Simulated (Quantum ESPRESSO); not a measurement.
# WC4 (Immm) in Quantum ESPRESSO: reference runs

How does WC4 come out in PBE? The cell is run as given.

Program: Quantum ESPRESSO 7.5. These are calculated values, not measurements. Logs are shortened: lines on timing, memory, paths and dates and some standing lists are left out, and cuts for length are marked.

### 1 The crystal as given

It takes space group Immm (No. 71, orthorhombic). Conventional cell: a = 3.367 Å, b = 5.567 Å, c = 6.432 Å, α = 90.00°, β = 90.00°, γ = 90.00°. W (site symmetry mmm) has 12 C at 2.46 to 2.60 Å as nearest neighbours. Around C (site symmetry m) lie 4 C at 2.01 to 2.17 Å.

The cell was built by a generator and needn't be a form met in nature.

### 2 Single point, PBE

Input file pw.in:

```
&CONTROL
  calculation = 'scf'
  prefix = 'pwscf'
  outdir = './tmp'
  pseudo_dir = './pseudo'
  tprnfor = .true.
  tstress = .true.
  disk_io = 'nowf'
/
&SYSTEM
  ibrav = 0
  nat = 5
  ntyp = 2
  ecutwfc = 55
  ecutrho = 440
  nbnd = 22
  occupations = 'smearing'
  smearing = 'fd'
  degauss = 0.00367493
/
&ELECTRONS
  conv_thr = 1d-09
  electron_maxstep = 120
  mixing_beta = 0.5
/
ATOMIC_SPECIES
W    183.8400 W_pbe_v1.2.uspp.F.UPF
C     12.0110 C.pbe-n-kjpaw_psl.1.0.0.UPF
CELL_PARAMETERS angstrom
  -1.6835639000    2.7836814000    3.2159898200
   1.6835639000   -2.7836814000    3.2159898200
   1.6835639000    2.7836814000   -3.2159898200
ATOMIC_POSITIONS crystal
W      0.0000000000    0.0000000000    0.0000000000
C      0.1508000000    0.3441000100    0.8067000000
C      0.8492000000    0.6558999900    0.1933000000
C      0.4625999900    0.6558999900    0.8067000000
C      0.5374000100    0.3441000100    0.1933000000
K_POINTS automatic
9 9 9 0 0 0
```

Potentials or basis: SSSP 1.3 efficiency PBE.

Launch:

```
$ OMP_NUM_THREADS=1 pw.x -in pw.in > pw.out
```

pw.out:

```text
This program is part of the open-source Quantum ESPRESSO suite
     for quantum simulation of materials; please cite
         "P. Giannozzi et al., J. Phys.:Condens. Matter 21 395502 (2009);
         "P. Giannozzi et al., J. Phys.:Condens. Matter 29 465901 (2017);
         "P. Giannozzi et al., J. Chem. Phys. 152 154105 (2020);
     in publications or presentations arising from this work. More details at

     file C.pbe-n-kjpaw_psl.1.0.0.UPF: wavefunction(s)  2S 2P renormalized
     Message from routine setup:
     using ibrav=0 with symmetry is DISCOURAGED, use correct ibrav instead

     G-vector sticks info
     --------------------
     sticks:   dense  smooth     PW     G-vecs:    dense   smooth      PW
     Sum        2609    1313    421                63435    22419    4051

     Using Slab Decomposition

     bravais-lattice index     =            0
     lattice parameter (alat)  =       8.6445  a.u.
     unit-cell volume          =     406.8370 (a.u.)^3
     number of atoms/cell      =            5
     number of atomic types    =            2
     number of electrons       =        30.00
     number of Kohn-Sham states=           22
     kinetic-energy cutoff     =      55.0000  Ry
     charge density cutoff     =     440.0000  Ry
     scf convergence threshold =      1.0E-09
     mixing beta               =       0.5000
     number of iterations used =            8  plain     mixing
     Exchange-correlation= SLA  PW   PBX  PBC
                           (   1   4   3   4   0   0   0)

     celldm(1)=   8.644513  celldm(2)=   0.000000  celldm(3)=   0.000000
     celldm(4)=   0.000000  celldm(5)=   0.000000  celldm(6)=   0.000000

     crystal axes: (cart. coord. in units of alat)
               a(1) = (  -0.368034   0.608524   0.703029 )
               a(2) = (   0.368034  -0.608524   0.703029 )
               a(3) = (   0.368034   0.608524  -0.703029 )

     reciprocal axes: (cart. coord. in units 2 pi/alat)
               b(1) = (  0.000000  0.821660  0.711209 )
               b(2) = (  1.358570  0.000000  0.711209 )
               b(3) = (  1.358570  0.821660  0.000000 )

     PseudoPot. # 1 for W  read from file:
     W_pbe_v1.2.uspp.F.UPF
     Pseudo is Ultrasoft + core correction, Zval = 14.0
     Generated by new atomic code, or converted to UPF format
     Using radial grid of  923 points,  8 beta functions with:
                l(1) =   0
                l(2) =   0
                l(3) =   0
                l(4) =   1
                l(5) =   1
                l(6) =   2
                l(7) =   2
                l(8) =   3
     Q(r) pseudized with  6 coefficients,  rinner =    1.350   1.350   1.350
                                                       1.350   1.350   1.350
                                                       1.350

     PseudoPot. # 2 for C  read from file:
     C.pbe-n-kjpaw_psl.1.0.0.UPF
     Pseudo is Projector augmented-wave + core cor, Zval =  4.0
     Generated using "atomic" code by A. Dal Corso  v.5.1
     Shape of augmentation charge: PSQ
     Using radial grid of 1073 points,  4 beta functions with:
                l(1) =   0
                l(2) =   0
                l(3) =   1
                l(4) =   1
     Q(r) pseudized with 0 coefficients

     atomic species   valence    mass     pseudopotential
     W                14.00   183.84000     W ( 1.00)
     C                 4.00    12.01100     C ( 1.00)

      8 Sym. Ops., with inversion, found

   Cartesian axes

     site n.     atom                  positions (alat units)
         1        W      tau(   1) = (   0.0000000   0.0000000   0.0000000  )
         2        C      tau(   2) = (   0.3680340   0.3732688  -0.2192043  )
         3        C      tau(   3) = (  -0.0000000   0.2352555   0.9222329  )
         4        C      tau(   4) = (   0.3680340   0.3732688   0.2192043  )
         5        C      tau(   5) = (  -0.0000000   0.2352555   0.4838243  )

     number of k points=   125  Fermi-Dirac smearing, width (Ry)=  0.0037

     Number of k-points >= 100: set verbosity='high' to print them.

     Dense  grid:    63435 G-vectors     FFT dimensions: (  60,  60,  60)

     Smooth grid:    22419 G-vectors     FFT dimensions: (  45,  45,  45)

     Check: negative core charge=   -0.000001

     Initial potential from superposition of free atoms

     starting charge      29.8995, renormalised to      30.0000

     negative rho (up, down):  6.404E-02 0.000E+00
     Starting wfcs are   29 randomized atomic wfcs

     Self-consistent Calculation

     iteration #  1     ecut=    55.00 Ry     beta= 0.50
     Davidson diagonalization with overlap
     ethr =  1.00E-02,  avg # of iterations =  2.0

     negative rho (up, down):  6.505E-02 0.000E+00

     total energy              =    -231.52281163 Ry
     estimated scf accuracy    <       0.59428746 Ry

     iteration #  2     ecut=    55.00 Ry     beta= 0.50
     Davidson diagonalization with overlap
     ethr =  1.98E-03,  avg # of iterations =  3.4

     negative rho (up, down):  6.692E-02 0.000E+00

     total energy              =    -231.38804753 Ry
     estimated scf accuracy    <       3.53414661 Ry

     iteration #  3     ecut=    55.00 Ry     beta= 0.50
     Davidson diagonalization with overlap
     ethr =  1.98E-03,  avg # of iterations =  2.2

     negative rho (up, down):  6.785E-02 0.000E+00

     total energy              =    -231.81679710 Ry
     estimated scf accuracy    <       0.00997786 Ry

     iteration #  4     ecut=    55.00 Ry     beta= 0.50
     Davidson diagonalization with overlap
     ethr =  3.33E-05,  avg # of iterations =  5.5

     negative rho (up, down):  6.847E-02 0.000E+00

     total energy              =    -231.82199611 Ry
     estimated scf accuracy    <       0.00448396 Ry

     iteration #  5     ecut=    55.00 Ry     beta= 0.50
     Davidson diagonalization with overlap
     ethr =  1.49E-05,  avg # of iterations =  1.7

     negative rho (up, down):  6.867E-02 0.000E+00

     total energy              =    -231.82259943 Ry
     estimated scf accuracy    <       0.00009051 Ry

     iteration #  6     ecut=    55.00 Ry     beta= 0.50
     Davidson diagonalization with overlap
     c_bands:  1 eigenvalues not converged
     ethr =  3.02E-07,  avg # of iterations =  5.2

     negative rho (up, down):  6.866E-02 0.000E+00

     total energy              =    -231.82262832 Ry
     estimated scf accuracy    <       0.00001747 Ry

     iteration #  7     ecut=    55.00 Ry     beta= 0.50
     Davidson diagonalization with overlap
     ethr =  5.82E-08,  avg # of iterations =  2.2

     negative rho (up, down):  6.864E-02 0.000E+00

     total energy              =    -231.82263216 Ry
     estimated scf accuracy    <       0.00000298 Ry

     iteration #  8     ecut=    55.00 Ry     beta= 0.50
     Davidson diagonalization with overlap
     ethr =  9.94E-09,  avg # of iterations =  2.4

     negative rho (up, down):  6.862E-02 0.000E+00

     total energy              =    -231.82263267 Ry
     estimated scf accuracy    <       0.00000002 Ry

     iteration #  9     ecut=    55.00 Ry     beta= 0.50
     Davidson diagonalization with overlap
     ethr =  6.05E-11,  avg # of iterations =  5.4

     negative rho (up, down):  6.861E-02 0.000E+00

     total energy              =    -231.82263271 Ry
     estimated scf accuracy    <       0.00000001 Ry

     iteration # 10     ecut=    55.00 Ry     beta= 0.50
     Davidson diagonalization with overlap
     ethr =  4.73E-11,  avg # of iterations =  2.1

     negative rho (up, down):  6.861E-02 0.000E+00

     total energy              =    -231.82263271 Ry
     estimated scf accuracy    <          1.4E-09 Ry

     iteration # 11     ecut=    55.00 Ry     beta= 0.50
     Davidson diagonalization with overlap
     ethr =  4.80E-12,  avg # of iterations =  2.0

     negative rho (up, down):  6.861E-02 0.000E+00

     End of self-consistent calculation

     Number of k-points >= 100: set verbosity='high' to print the bands.

     the Fermi energy is     9.8618 ev

!    total energy              =    -231.82263271 Ry
     estimated scf accuracy    <          8.2E-12 Ry
     smearing contrib. (-TS)   =      -0.00194237 Ry
     internal energy E=F+TS    =    -231.82069034 Ry

     The total energy is F=E-TS. E is the sum of the following terms:
     one-electron contribution =     -40.01328438 Ry
     hartree contribution      =      32.07368216 Ry
     xc contribution           =     -57.92446641 Ry
     ewald contribution        =    -141.20457315 Ry
     one-center paw contrib.   =     -24.75204855 Ry

     convergence has been achieved in  11 iterations

     negative rho (up, down):  6.861E-02 0.000E+00

     Forces acting on atoms (cartesian axes, Ry/au):

     atom    1 type  1   force =    -0.00000000   -0.00000000   -0.00000000
     atom    2 type  2   force =     0.00000000   -0.04250786    0.01842047
     atom    3 type  2   force =    -0.00000000    0.04250786   -0.01842047
     atom    4 type  2   force =     0.00000000   -0.04250786   -0.01842047
     atom    5 type  2   force =    -0.00000000    0.04250786    0.01842047

     Total force =     0.092655     Total SCF correction =     0.000001

     Computing stress (Cartesian axis) and pressure

     negative rho (up, down):  6.861E-02 0.000E+00
          total   stress  (Ry/bohr**3)                   (kbar)     P=     -432.64
  -0.00287026  -0.00000000   0.00000000         -422.23       -0.00        0.00
  -0.00000000  -0.00255672   0.00000000           -0.00     -376.11        0.00
   0.00000000   0.00000000  -0.00339612            0.00        0.00     -499.59

=------------------------------------------------------------------------------=
   JOB DONE.
=------------------------------------------------------------------------------=
```

Wall time 3 min (1 thread of Intel Xeon Platinum 8488C (Sapphire Rapids), shared host); peak memory 0.59 GiB.

Results:

| Item | Value |
| --- | --- |
| Free energy | -3154.1076 eV |
| Pressure | -43.3 GPa |
| Largest force | 1.191 eV/Å |
| Band gap on the k mesh | none (metal or under the smearing width) |

Forces in eV/Å, atoms in the order of the input:
```
W    0.000  0.000  0.000
C    0.000 -1.093  0.474
C    0.000  1.093 -0.474
C    0.000 -1.093 -0.474
C    0.000  1.093  0.474
```

Levels at points of the mesh, in eV from the Fermi level:
```tsv
k point	band 13	band 14	band 15	band 16	band 17	band 18
(0.00, 0.00, 0.00)	-2.23	-1.07	0.16	0.71	1.80	2.03
```

Caveat: the pressure on the cell as given is tens of GPa; forces of over 1 eV/Å show positions far from the minimum, so gaps and moduli don't describe the material at rest. Spin-orbit coupling is left out, which matters for the levels of W.
